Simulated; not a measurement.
# TiRu2O6: what a guessed cell relaxes into, part 2 of 3

Where does this trial cell of TiRu2O6 go when cell and atoms are let free?

DFT PBE, scalar-relativistic, plane waves, PAW. The steps go on from the part before.

**3. Rough relaxation on the coarse mesh**

Changes to input.yaml since step 2:

```diff
@@ -31 +31,6 @@
   spin_polarized: true
+relax:
+  adjacent_minimum: "off"
+  f_tol: 0.04
+  max_steps: 70
+  cell: { stress_tol: 0.4 }
```

The run is started by

```
dft run input.yaml --threads 4 --pin off --max-ram 8192MiB --backend cpu --events-out ev --progress --plain --runs-dir out
```

Standard output:

```text
Warning: RAYON_NUM_THREADS=4 ignored (pool sized by the plan → 4); use --threads N
Engine: dft, aarch64-unknown-linux-gnu
Pseudopotentials: kind: paw
Pseudopotential: Ti, paw, valence charge 12, recommended cutoff 420 eV (normal), Ti.paw
Pseudopotential: Ru, paw, valence charge 16, recommended cutoff 420 eV (normal), Ru.paw
Pseudopotential: O, paw, valence charge 6, recommended cutoff 420 eV (normal), O.paw
Functional definition: PBE
  parameter kappa = 0.804
  parameter beta = 0.06672455060314922
  exchange = pbe_x(kappa = kappa, mu = beta*pi^2/3)
  correlation = pbe_c(beta = beta)
Crystal: 9 atoms, lattice volume = 95.384 Å³
Basis set: ecut = 420 eV, 1883 PW (Γ), exchange–correlation on 64×64×72 points (8 copies of the dense FFT grid, shifted against one another)
Bands: 51, of which v1, the nominal top of the filled ones, is band 40 counted from 1 (39 counted from 0)
Symmetry: 2 space group operations
Space group: C2 (ITA 5), of the structure as read, at distance tolerance 4.6e-5 Å
Magnetic group: BNS 5.13 (UNI 20), of the structure as read, at distance tolerance 4.6e-5 Å
k-points: 47 of 144 (time reversal used)
Non-local potential: Ti, projectors of the file, l = 0: 3, l = 1: 2, l = 2: 3, l = 3: 1
Non-local potential: Ru, projectors of the file, l = 0: 3, l = 1: 2, l = 2: 2, l = 3: 1
Non-local potential: O, projectors of the file, l = 0: 2, l = 1: 2, l = 2: 1
PAW form: soft (Blöchl's): semilocal exchange-correlation on the pseudo side does not see the compensation charge
PAW one-centre angular grid: Ti, 590 points (default); XC on 64 Gauss nodes
PAW one-centre angular grid: Ru, 590 points (default); XC on 64 Gauss nodes
PAW one-centre angular grid: O, 110 points (default); XC on 64 Gauss nodes
Initial density: superposition of atomic densities (chi_scale 0.1, normalization cell, long waves kept (reshape's long-wave potential 0.03 eV rms))
Starting moments: Σ|m| = 3 μB on 3 of 9 sites
Initial wavefunctions: pseudopotential atomic-orbital guess
Functional: x = pbe(κ = 0.804, μ = 0.2195149727645171), c = pbe(β = 0.06672455060314922)
SCF iter   1: F=—  HF=-17644.330120 eV  |F-HF|=—  |Δ(HF+E_count)|=         —  Δρ=1.42e-1 (↑1.38e-1 ↓1.42e-1)  dr2=1.33e2  dr2_m=8.53e-1  M=1.031 μB ∫|m|=1.086 μB  β_m=0.30  ethr=3.10e-3  ⟨swp⟩=6.0  Hψ=17571  notcnv=0
preconditioner: auto → Kerker (q_TF=auto, 2.649 Å⁻¹)  [metal: Δε(μ)=0.012 eV  Ē_g=14.274 eV  σ=0.100 eV  W_gap=0.07  n_scr=22 (ndim 8)  ℏωp=28.5 eV  f_vac=0.003  D(μ)=3.79/eV (n_scr^D=22)]
spin=Collinear: Kerker preconditioning applied to the charge; magnetization (m = ρ↑ − ρ↓) channel mixes plain (no charge-response kernel on spin).
SCF iter   2: F=—  HF=-17633.066702 eV  |F-HF|=—  |Δ(HF+E_count)|=    1.13e1  Δρ=6.55e-2 (↑5.97e-2 ↓6.55e-2)  dr2=9.33e0  dr2_m=8.68e-1  M=0.290 μB ∫|m|=0.441 μB  β_m=0.30  ethr=3.10e-3  ⟨swp⟩=3.8  Hψ=10403  notcnv=0  defer=436
SCF iter   3: F=—  HF=-17631.487866 eV  |F-HF|=—  |Δ(HF+E_count)|=    1.58e0  Δρ=4.41e-2 (↑3.47e-2 ↓4.41e-2)  dr2=4.36e0  dr2_m=4.66e-1  M=0.237 μB ∫|m|=0.357 μB  β_m=0.30  ethr=3.10e-3  ⟨swp⟩=2.7  Hψ=8147  notcnv=0  defer=444
SCF iter   4: F=—  HF=-17630.449006 eV  |F-HF|=—  |Δ(HF+E_count)|=    1.04e0  Δρ=2.69e-2 (↑1.80e-2 ↓2.69e-2)  dr2=1.18e0  dr2_m=2.55e-1  M=0.188 μB ∫|m|=0.282 μB  β_m=0.30  ethr=3.10e-3  ⟨swp⟩=3.1  Hψ=8076  notcnv=0  defer=433
SCF iter   5: F=—  HF=-17630.252011 eV  |F-HF|=—  |Δ(HF+E_count)|=   1.97e-1  Δρ=1.69e-2 (↑1.69e-2 ↓1.22e-2)  dr2=1.48e-1  dr2_m=1.48e-1  M=0.127 μB ∫|m|=0.205 μB  β_m=0.30  ethr=1.47e-3  ⟨swp⟩=3.4  Hψ=8580  notcnv=0  defer=450
SCF iter   6: F=—  HF=-17630.279973 eV  |F-HF|=—  |Δ(HF+E_count)|=   2.80e-2  Δρ=1.26e-2 (↑1.26e-2 ↓9.10e-3)  dr2=7.99e-2  dr2_m=8.25e-2  M=0.098 μB ∫|m|=0.156 μB  β_m=0.30  ethr=1.85e-4  ⟨swp⟩=2.0  Hψ=5003  notcnv=0  defer=452
Mixer restart at iter 6: flushing history
spin-set hold released at iteration 6 (site moments contracting): the magnetisation degrees of freedom join the quasi-Newton model from the next iteration; the mixer history was flushed
SCF iter   7: F=—  HF=-17630.296983 eV  |F-HF|=—  |Δ(HF+E_count)|=   1.70e-2  Δρ=9.13e-3 (↑9.13e-3 ↓7.14e-3)  dr2=5.09e-2  dr2_m=4.56e-2  M=0.076 μB ∫|m|=0.123 μB  β_m=0.65  ethr=9.99e-5  ⟨swp⟩=1.1  Hψ=4361  notcnv=0  defer=452
SCF iter   8: F=—  HF=-17630.329698 eV  |F-HF|=—  |Δ(HF+E_count)|=   3.27e-2  Δρ=1.48e-3 (↑1.48e-3 ↓1.28e-3)  dr2=1.13e-2  dr2_m=2.93e-4  M=0.008 μB ∫|m|=0.017 μB  β_m=0.72  ethr=6.36e-5  ⟨swp⟩=2.1  Hψ=6819  notcnv=0  defer=452
SCF iter   9: F=—  HF=-17630.332098 eV  |F-HF|=—  |Δ(HF+E_count)|=   2.40e-3  Δρ=8.47e-4 (↑8.47e-4 ↓7.76e-4)  dr2=5.07e-3  dr2_m=4.61e-5  M=0.000 μB ∫|m|=0.003 μB  β_m=0.84  ethr=1.41e-5  ⟨swp⟩=2.0  Hψ=6142  notcnv=0  defer=452
SCF iter  10: F=—  HF=-17630.333141 eV  |F-HF|=—  |Δ(HF+E_count)|=   1.04e-3  Δρ=2.72e-4 (↑2.56e-4 ↓2.72e-4)  dr2=3.61e-4  dr2_m=2.69e-5  M=-0.002 μB ∫|m|=0.005 μB  β_m=0.92  ethr=6.34e-6  ⟨swp⟩=2.0  Hψ=6353  notcnv=0  defer=452
SCF iter  11: F=—  HF=-17630.333218 eV  |F-HF|=—  |Δ(HF+E_count)|=   7.64e-5  Δρ=1.34e-4 (↑1.15e-4 ↓1.34e-4)  dr2=7.43e-5  dr2_m=2.20e-6  M=-0.001 μB ∫|m|=0.002 μB  β_m=0.96  ethr=4.51e-7  ⟨swp⟩=2.0  Hψ=6444  notcnv=0  defer=452
SCF iter  12: F=—  HF=-17630.333227 eV  |F-HF|=—  |Δ(HF+E_count)|=   9.27e-6  Δρ=8.83e-5 (↑8.83e-5 ↓8.77e-5)  dr2=3.57e-5  dr2_m=1.25e-7  M=-0.000 μB ∫|m|=0.000 μB  β_m=0.90  ethr=9.29e-8  ⟨swp⟩=2.0  Hψ=7406  notcnv=0  defer=452
SCF iter  13: F=—  HF=-17630.333226 eV  |F-HF|=—  |Δ(HF+E_count)|=   8.36e-7  Δρ=2.98e-5 (↑2.80e-5 ↓2.98e-5)  dr2=5.47e-6  dr2_m=6.44e-8  M=0.000 μB ∫|m|=0.000 μB  β_m=0.95  ethr=4.46e-8  ⟨swp⟩=2.0  Hψ=6913  notcnv=0  defer=452
SCF iter  14: F=—  HF=-17630.333227 eV  |F-HF|=—  |Δ(HF+E_count)|=   1.14e-6  Δρ=1.80e-5 (↑1.56e-5 ↓1.80e-5)  dr2=1.16e-6  dr2_m=1.14e-8  M=0.000 μB ∫|m|=0.000 μB  β_m=0.87  ethr=6.84e-9  ⟨swp⟩=2.0  Hψ=6601  notcnv=0  defer=449
SCF iter  15: F=—  HF=-17630.333227 eV  |F-HF|=—  |Δ(HF+E_count)|=   1.50e-8  Δρ=7.16e-6 (↑7.16e-6 ↓5.71e-6)  dr2=1.85e-7  dr2_m=4.10e-9  M=0.000 μB ∫|m|=0.000 μB  β_m=0.94  ethr=1.44e-9  ⟨swp⟩=2.0  Hψ=6970  notcnv=0  defer=449
iter 16 did not close the SCF: its close was put off for a magnetic moment that had not settled (scf_convergence_deferred on its scf_iter line)
SCF iter  16: F=-17630.333227 eV  HF=-17630.333227 eV  |F-HF|=2.79e-9  |Δ(HF+E_count)|=   5.96e-8  Δρ=2.35e-6 (↑2.35e-6 ↓2.34e-6)  dr2=3.70e-8  dr2_m=1.39e-10  M=0.000 μB ∫|m|=0.000 μB  β_m=0.97  ethr=1.25e-10  ⟨swp⟩=12.2  Hψ=21536  notcnv=0
SCF iter  17: F=-17630.333227 eV  HF=-17630.333227 eV  |F-HF|=5.42e-9  |Δ(HF+E_count)|=   1.14e-8  Δρ=1.98e-6 (↑1.98e-6 ↓1.76e-6)  dr2=1.24e-8  dr2_m=6.77e-11  M=-0.000 μB ∫|m|=0.000 μB  ethr=4.63e-11  ⟨swp⟩=2.0  Hψ=14215  notcnv=0
WARN: the starting moments were not kept: the SCF closed with an absolute magnetisation of 9.7e-6 μB, where they sum to 3 μB in size (3 sites). That is at most 0.1 of that sum. Measured as dr2_m measures the in/out step, that magnetisation stands 1.0e-11 eV from none, at or under the dr2_threshold of 1.0e-7 eV: it is no larger than a step whose dr2_m would equal this threshold. The system may hold no moment; this SCF shows only that its start led to no more than that. To try another start: raise the starting moments (crystal.atoms[].spin, magnetization.per_species, magnetization.initial_magnetization, or on a non-collinear deck that types none of these the spinor_matrix: blocks that start its atoms; where the total moment is fixed, keep their sum and leave initial_magnetization as it is; typed ones take the place of any that the run laid by itself, positive ones on a crystal's lanthanoids without a Hubbard term where scf.initial_density.shell_occupations: [] is typed) or, if the notice of its spin-set hold's release reads "site moments contracting" or "site moments show no strong build", lengthen the hold (scf.mixing.spin_hold: { on: { confirm: 4 } }). Each may lead to a state that holds a moment. A second SCF, from the converged charge density, with the starting moments and any scf.initial_density.shell_occupations laid on it anew, would have followed, and was not run: the deck does not ask for one (magnetization.retry_lost_moments is false, the default). To let it run, set magnetization.retry_lost_moments: true and run the deck again, where that key's refused combinations let it; where memory then withholds it, that run's warning says so.
SCF 1 converged in 17 iterations: F = -17630.333227 eV  dr2 = 1.24e-8
relax step   1: F+E_penalty+E_count = -17630.33322737 eV  Δ(F+E_penalty+E_count) = +0.000e0 eV  max|allowed force component| = 1.602e1 eV/Å  Δτ_max = 0.0000 Å  P = +205.245 GPa  Ω = 95.384 Å³  (17 SCF iters, dr2 threshold 1.00e-7 eV, accepted)
[... from here on, the SCF cycles and remarks between the steps are left out ...]
relax step   2: F+E_penalty+E_count = -17647.53262835 eV  Δ(F+E_penalty+E_count) = -1.720e1 eV  max|allowed force component| = 6.233e0 eV/Å  Δτ_max = 0.0699 Å  P = +99.532 GPa  Ω = 108.253 Å³  energy of the carried Pulay correction = -5.788e-2 eV  (15 SCF iters, dr2 threshold 9.00e-7 eV, accepted)
relax step   3: F+E_penalty+E_count = -17656.34568491 eV  Δ(F+E_penalty+E_count) = -8.813e0 eV  max|allowed force component| = 2.105e0 eV/Å  Δτ_max = 0.1522 Å  P = +27.397 GPa  Ω = 120.032 Å³  energy of the carried Pulay correction = -1.049e-1 eV  (16 SCF iters, dr2 threshold 9.00e-7 eV, accepted)
relax step   4: F+E_penalty+E_count = -17657.82302300 eV  Δ(F+E_penalty+E_count) = -1.477e0 eV  max|allowed force component| = 9.618e-1 eV/Å  Δτ_max = 0.2000 Å  P = -2.925 GPa  Ω = 122.989 Å³  energy of the carried Pulay correction = -1.159e-1 eV  (13 SCF iters, dr2 threshold 9.00e-7 eV, accepted)
relax step   5: F+E_penalty+E_count = -17658.05654214 eV  Δ(F+E_penalty+E_count) = -2.335e-1 eV  max|allowed force component| = 3.582e-1 eV/Å  Δτ_max = 0.1316 Å  P = -1.388 GPa  Ω = 117.183 Å³  energy of the carried Pulay correction = -9.396e-2 eV  (12 SCF iters, dr2 threshold 9.00e-7 eV, accepted)
relax step   6: F+E_penalty+E_count = -17658.39635644 eV  Δ(F+E_penalty+E_count) = -3.398e-1 eV  max|allowed force component| = 8.952e-1 eV/Å  Δτ_max = 0.1958 Å  P = -1.984 GPa  Ω = 110.173 Å³  energy of the carried Pulay correction = -6.590e-2 eV  (13 SCF iters, dr2 threshold 9.00e-7 eV, accepted)
relax step   7: F+E_penalty+E_count = -17658.17767246 eV  Δ(F+E_penalty+E_count) = +2.187e-1 eV  max|allowed force component| = 1.593e0 eV/Å  Δτ_max = 0.1949 Å  P = +3.217 GPa  Ω = 103.637 Å³  energy of the carried Pulay correction = -3.798e-2 eV  (20 SCF iters, dr2 threshold 9.00e-7 eV, rejected (line search))
relax step   8: F+E_penalty+E_count = -17658.54823204 eV  Δ(F+E_penalty+E_count) = -1.519e-1 eV  max|allowed force component| = 6.005e-1 eV/Å  Δτ_max = 0.0849 Å  P = -1.139 GPa  Ω = 109.300 Å³  energy of the carried Pulay correction = -6.227e-2 eV  (17 SCF iters, accepted)
relax step   9: F+E_penalty+E_count = -17658.57973827 eV  Δ(F+E_penalty+E_count) = -3.151e-2 eV  max|allowed force component| = 3.478e-1 eV/Å  Δτ_max = 0.0438 Å  P = -0.141 GPa  Ω = 108.898 Å³  energy of the carried Pulay correction = -6.059e-2 eV  (12 SCF iters, dr2 threshold 9.00e-7 eV, accepted)
relax step  10: F+E_penalty+E_count = -17658.61189852 eV  Δ(F+E_penalty+E_count) = -3.216e-2 eV  max|allowed force component| = 1.719e-1 eV/Å  Δτ_max = 0.0355 Å  P = +0.015 GPa  Ω = 108.281 Å³  energy of the carried Pulay correction = -5.800e-2 eV  (14 SCF iters, dr2 threshold 9.00e-7 eV, accepted)
relax step  11: F+E_penalty+E_count = -17658.61098820 eV  Δ(F+E_penalty+E_count) = +9.103e-4 eV  max|allowed force component| = 4.054e-1 eV/Å  Δτ_max = 0.0597 Å  P = -0.067 GPa  Ω = 107.752 Å³  energy of the carried Pulay correction = -5.577e-2 eV  (15 SCF iters, dr2 threshold 9.00e-7 eV, rejected (line search))
relax step  12: F+E_penalty+E_count = -17658.61933112 eV  Δ(F+E_penalty+E_count) = -7.433e-3 eV  max|allowed force component| = 3.462e-2 eV/Å  Δτ_max = 0.0291 Å  P = -0.185 GPa  Ω = 108.022 Å³  energy of the carried Pulay correction = -5.691e-2 eV  (12 SCF iters, accepted)
relax step  13: F+E_penalty+E_count = -17658.62533562 eV  Δ(F+E_penalty+E_count) = -6.004e-3 eV  max|allowed force component| = 1.055e-1 eV/Å  Δτ_max = 0.0415 Å  P = +0.065 GPa  Ω = 107.394 Å³  energy of the carried Pulay correction = -5.425e-2 eV  (16 SCF iters, accepted)
relax step  14: F+E_penalty+E_count = -17658.62670286 eV  Δ(F+E_penalty+E_count) = -1.367e-3 eV  max|allowed force component| = 8.814e-2 eV/Å  Δτ_max = 0.0212 Å  P = -0.212 GPa  Ω = 107.318 Å³  energy of the carried Pulay correction = -5.392e-2 eV  (14 SCF iters, dr2 threshold 6.96e-7 eV, accepted)
relax step  15: F+E_penalty+E_count = -17658.62825787 eV  Δ(F+E_penalty+E_count) = -1.555e-3 eV  max|allowed force component| = 1.995e-2 eV/Å  Δτ_max = 0.0100 Å  P = +0.184 GPa  Ω = 107.029 Å³  energy of the carried Pulay correction = -5.269e-2 eV  (13 SCF iters, dr2 threshold 4.86e-7 eV, accepted)
relax step  16: F+E_penalty+E_count = -17658.76058351 eV  Δ(F+E_penalty+E_count) = -1.323e-1 eV  max|allowed force component| = 3.042e-2 eV/Å  Δτ_max = 0.0000 Å  P = +1.995 GPa  Ω = 107.029 Å³  stress off target by 3.23e0 GPa  SCF on the basis re-selected at this cell (its energy is not comparable with the rows above)  (8 SCF iters)
relax step  17: F+E_penalty+E_count = -17658.76898478 eV  Δ(F+E_penalty+E_count) = -8.401e-3 eV  max|allowed force component| = 6.716e-2 eV/Å  Δτ_max = 0.0198 Å  P = +0.179 GPa  Ω = 108.473 Å³  energy of the carried Pulay correction = -6.417e-3 eV  (15 SCF iters, dr2 threshold 9.00e-7 eV, accepted)
relax step  18: F+E_penalty+E_count = -17658.76752107 eV  Δ(F+E_penalty+E_count) = +1.464e-3 eV  max|allowed force component| = 9.767e-2 eV/Å  Δτ_max = 0.0086 Å  P = +0.001 GPa  Ω = 108.848 Å³  energy of the carried Pulay correction = -8.183e-3 eV  (14 SCF iters, dr2 threshold 4.26e-7 eV, accepted)
relax step  19: F+E_penalty+E_count = -17658.76820404 eV  Δ(F+E_penalty+E_count) = -6.830e-4 eV  max|allowed force component| = 4.906e-2 eV/Å  Δτ_max = 0.0323 Å  P = +0.020 GPa  Ω = 109.073 Å³  energy of the carried Pulay correction = -9.285e-3 eV  (15 SCF iters, dr2 threshold 5.96e-7 eV, accepted)
relax step  20: F+E_penalty+E_count = -17658.76844098 eV  Δ(F+E_penalty+E_count) = -2.369e-4 eV  max|allowed force component| = 1.405e-2 eV/Å  Δτ_max = 0.0026 Å  P = -0.014 GPa  Ω = 109.056 Å³  energy of the carried Pulay correction = -9.204e-3 eV  (8 SCF iters, dr2 threshold 1.50e-7 eV, accepted)
relax step  21: F+E_penalty+E_count = -17658.77846992 eV  Δ(F+E_penalty+E_count) = -1.003e-2 eV  max|allowed force component| = 1.351e-2 eV/Å  Δτ_max = 0.0000 Å  P = +0.018 GPa  Ω = 109.056 Å³  stress off target by 1.80e-1 GPa  SCF on the basis re-selected at this cell (its energy is not comparable with the rows above)  (6 SCF iters)
basis re-selected at this cell: Δ(F+E_penalty+E_count) = -1.003e-2 eV, ΔP = +0.032 GPa vs the last step (what re-selecting the basis moved, of the pressure what is left beyond the Pulay correction that the steps carried, after the strain that the cell walked since its last selection, with what the two solves' SCF thresholds leave and, on support functions, any second-order correction that the steps lacked; it is no measure of the basis error at this ecutwfc). This SCF's stress stands 1.80e-1 GPa from its target on what of the cell is left free (relax.cell.stress_tol is 4.00e-1 GPa) and its largest allowed force component is 1.35e-2 eV/Å (relax.f_tol is 4.00e-2 eV/Å): within both
SCF converged after 6 iterations
Magnetization: -0.0000 μB (40.0000 up, 40.0000 down)
Absolute magnetization: 0.0000 μB (∫|ρ↑−ρ↓|, with the PAW one-centre terms)
Spin contamination: 0.0000 ħ² per cell (⟨S²⟩ above its minimum at these occupations)
Per-site moments (μB) at R_I (Å): [(1.919124522737396e-7, 0.7513764502436848), (-6.259626290906336e-6, 0.7589630980430405), (-6.259626290988201e-6, 0.7589630980430411), (-1.3217760687660473e-6, 0.7513764502436848), (-1.5100388990591366e-6, 0.7589630980430405), (-5.483040578550614e-7, 0.7716909380134689), (-1.3217760686774519e-6, 0.751376450243685), (-1.510038899081915e-6, 0.7589630980430411), (-5.48304057787856e-7, 0.7716909380134693)]
Free energy (F): -17658.778470 eV
Harris-Foulkes:  -17658.778470 eV  (|F-HF|=6.55e-10)
Internal energy: -17658.747602 eV  (E = F + TS)
E sigma→0 (E₀):  -17658.763036 eV
Entropy (-TS):   -0.030868 eV (-3.430 meV/atom)
Fermi energy:    9.561499 eV
--- Per-component energies (eV) ---
  E_band       = -759.444326
  E_kinetic    = 2336.038766
  E_local      = -7276.646239  (includes V_loc(G=0)·N_el)
  E_nonlocal   = 981.453152
  E_hartree    = 2588.440556
  E_xc         = -913.105678
  E_vxc        = -1154.221822  (∫ρ·V_xc dr)
  E_paw        = -8913.993416  (= ΣΔE_a)
  E_vpaw       = -822.964629  (= ΣTr[D̂ρ^β])
  E_aug_tail   = 0.014071  (compensation charges beyond the density's cutoff)
  E_ewald      = -6460.948813
  E_smearing   = -0.030868  (= −TS)
  E_closure    = -0.000000  (closes the sum)
  Σ components = -17658.778470   (vs F -17658.778470, Δ=0.00e0)
--- Forces (eV/Å), atoms counted from 1 ---
  atom   1  Ti     0.00000000     0.00252152     0.00000000
  atom   2  Ru     0.00740463     0.00089434     0.01350697
  atom   3  Ru    -0.00740463     0.00089434    -0.01350697
  atom   4  O     -0.00345852    -0.00108218    -0.00029529
  atom   5  O     -0.00204274     0.00026273    -0.00071551
  atom   6  O      0.00718106    -0.00133132    -0.00469801
  atom   7  O      0.00345852    -0.00108218     0.00029529
  atom   8  O      0.00204274     0.00026273     0.00071551
  atom   9  O     -0.00718106    -0.00133132     0.00469801
  max |Σ_I F_I| component: 8.68e-6 eV/Å
--- Stress (GPa, compression-positive) ---
        0.090004       0.000000      -0.122627
        0.000000      -0.048148       0.000000
       -0.122627       0.000000       0.011603
  P = ⅓ Tr σ = 0.0178 GPa (0.178 kbar)
--- Band table (eV; the first three rows and the last of 94) ---
  k-point 0 ↑: bands = ["-64.3041", "-64.3012", "-47.1716", "-34.5085", "-34.4736", "-34.3782", "-34.3360", "-34.0860", "-34.0813", "-23.6680", "-23.5574", "-23.5366", "-9.8918", "-9.2508", "-8.7416", "-8.1968", "-8.1832", "-8.0954", "1.7698", "2.2662", "3.1129", "3.6439", "4.1147", "4.7212", "4.9145", "4.9255", "5.3811", "5.4276", "5.6701", "5.8386", "6.0294", "6.1983", "6.6208", "6.8348", "7.1920", "7.2661", "8.0573", "8.3434", "8.7113", "9.0345", "9.3162", "9.8971", "10.3266", "10.9441", "11.7317", "12.5026", "12.8954", "13.4224", "13.7078", "14.3173", "14.6551"]
[... 3 lines left out ...]
--- Relaxed structure (19 steps of the walk, 17 accepted, 2 SCFs on fresh bases) ---
  F+E_penalty+E_count = -17658.77846992 eV   max|allowed force component| = 1.351e-2 eV/Å   (the final SCF, on the basis selected at the relaxed cell)
  cell:  # Å, volume = 109.0559 Å³
    - [4.0236956066616205, -2.379061051117238, -0.17856313185358816]
    - [4.0236956066616205, 2.379061051117238, -0.17856313185358816]
    - [-0.23899915370452313, 0.0, 5.7068496550951755]
  atoms:
    - { symbol: Ti, position: [0.4017812539790684, 0.5982187460209318, 0.0] }
    - { symbol: Ru, position: [0.1045571086300151, 0.3647217591315496, 0.27984586342163337] }
    - { symbol: Ru, position: [0.6352782408684509, -0.1045571086300152, 0.7201541365783667] }
    - { symbol: O, position: [0.6725881182896872, 0.3875839986175886, 0.2479895489276037] }
    - { symbol: O, position: [0.9670045056890859, 0.6893382924824978, 0.5135445372443432] }
    - { symbol: O, position: [0.3249098420064692, 1.0291967783626894, 0.9961380910904251] }
    - { symbol: O, position: [0.6124160013824118, 0.32741188171031305, 0.7520104510723964] }
    - { symbol: O, position: [0.3106617075175021, 0.032995494310914135, 0.4864554627556568] }
    - { symbol: O, position: [-0.02919677836268944, 0.6750901579935308, 0.0038619089095748467] }
--- Löwdin populations: 9 sites ---
  site symbol       q [e]    m [muB]
     0     Ti     10.8181     0.0000
     1     Ru     14.7610    -0.0000
     2     Ru     14.7610    -0.0000
     3      O      6.5690    -0.0000
     4      O      6.4379    -0.0000
     5      O      6.6568    -0.0000
     6      O      6.5690    -0.0000
     7      O      6.4379    -0.0000
     8      O      6.6568    -0.0000
  spilling = 0.004158 (of n_electrons = 80.000000)
```

Run time: 8.6 min. Hardware: 4 threads of Arm Neoverse V1, shared host; peak memory 0.74 GiB.

Step by step:

```csv
step,E - E(step 1) (eV/cell),largest force component (eV/Å),pressure (GPa),volume (Å³)
1,0.0000,16.0169,205.24,95.38
2,-17.1994,6.2326,99.53,108.25
3,-26.0125,2.1049,27.40,120.03
4,-27.4898,0.9618,-2.93,122.99
5,-27.7233,0.3582,-1.39,117.18
6,-28.0631,0.8952,-1.98,110.17
7,-27.8444,1.5935,3.22,103.64
8,-28.2150,0.6005,-1.14,109.30
9,-28.2465,0.3478,-0.14,108.90
10,-28.2787,0.1719,0.01,108.28
11,-28.2778,0.4054,-0.07,107.75
12,-28.2861,0.0346,-0.19,108.02
13,-28.2921,0.1055,0.06,107.39
14,-28.2935,0.0881,-0.21,107.32
15,-28.2950,0.0199,0.18,107.03
16,-28.4274,0.0304,2.00,107.03
17,-28.4358,0.0672,0.18,108.47
18,-28.4343,0.0977,0.00,108.85
19,-28.4350,0.0491,0.02,109.07
20,-28.4352,0.0141,-0.01,109.06
21,-28.4452,0.0135,0.02,109.06
```

Step 1 is the start. Steps 16, 21 each repeat the geometry before them on a plane-wave basis chosen anew, so the energy can jump there without any move. Steps 7, 11 were tried and not accepted.

Lengths and angles in the start's conventional setting:

|  | before | after | change |
| --- | --- | --- | --- |
| a (Å) | 7.904 | 8.055 | +1.9 % |
| b (Å) | 4.563 | 4.758 | +4.3 % |
| c (Å) | 5.289 | 5.712 | +8.0 % |
| β (°) | 90.00 | 94.94 | +5.5 % |
| volume (Å³/atom) | 10.60 | 12.12 | +14.3 % |
| shortest distance (Å) | 1.493 | 1.822 | +22.0 % |
| space group (0.01 Å) | C2 | C2 | same |

Forces and stress were held to the start's 2 operations: a distortion of lower symmetry was not tested.

By site:

| atom | Löwdin electrons |
| --- | --- |
| Ti1 | 10.82 |
| Ru2 | 14.76 |
| Ru3 | 14.76 |
| O4 | 6.57 |
| O5 | 6.44 |
| O6 | 6.66 |
| O7 | 6.57 |
| O8 | 6.44 |
| O9 | 6.66 |

The Löwdin counts miss 0.33 of the 80 electrons, which the atomic orbitals do not span, so they are no charges.

(Part 2 of 3 ends here.)
